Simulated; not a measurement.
## ZrB: the effect of functional

ZrB:

```
CELL_PARAMETERS angstrom
0.00000 2.34040 2.34040
2.34040 0.00000 2.34040
2.34040 2.34040 0.00000
ATOMIC_POSITIONS crystal
Zr 0.00000 0.00000 0.00000
B 0.50000 0.50000 0.50000
```

The cell isn't the ideal one: volume scaled by 1.02.

Alike in all runs:

- Program: an electronic-structure code
- Task: single point
- Potentials or basis: built-in PAW
- k mesh: 10 × 10 × 10
- Occupations: fermi-dirac, width 0.05 eV
- Spin: no spin polarisation

| functional | cutoff | pressure (GPa) |
| --- | --- | --- |
| LDA | 420 eV (not typed: the program's choice for these potentials) | 19.9 |
| PBEsol | 420 eV (not typed: the program's choice for these potentials) | 23.9 |
| r2SCAN | 500 eV (not typed: the program's choice for these potentials) | ? |

**Question.** What does the run with functional r2SCAN give?

**Answer.** Pressure 30.9 GPa.

Caveats: the PAW data sets come from PBE, with cores solved anew for the run's functional, which leaves a small shift of forces and pressure.

Runs at the PBE level aren't shown here.

Wall time of the runs with 2 atoms in the input: LDA single point, 0.69 s; PBEsol single point, 0.71 s; r2SCAN single point, 1.7 s. They ran on 2 threads of Arm Neoverse V1. The times give a sense of scale, and aren't a controlled comparison. The hosts were shared, and the program was a development build.
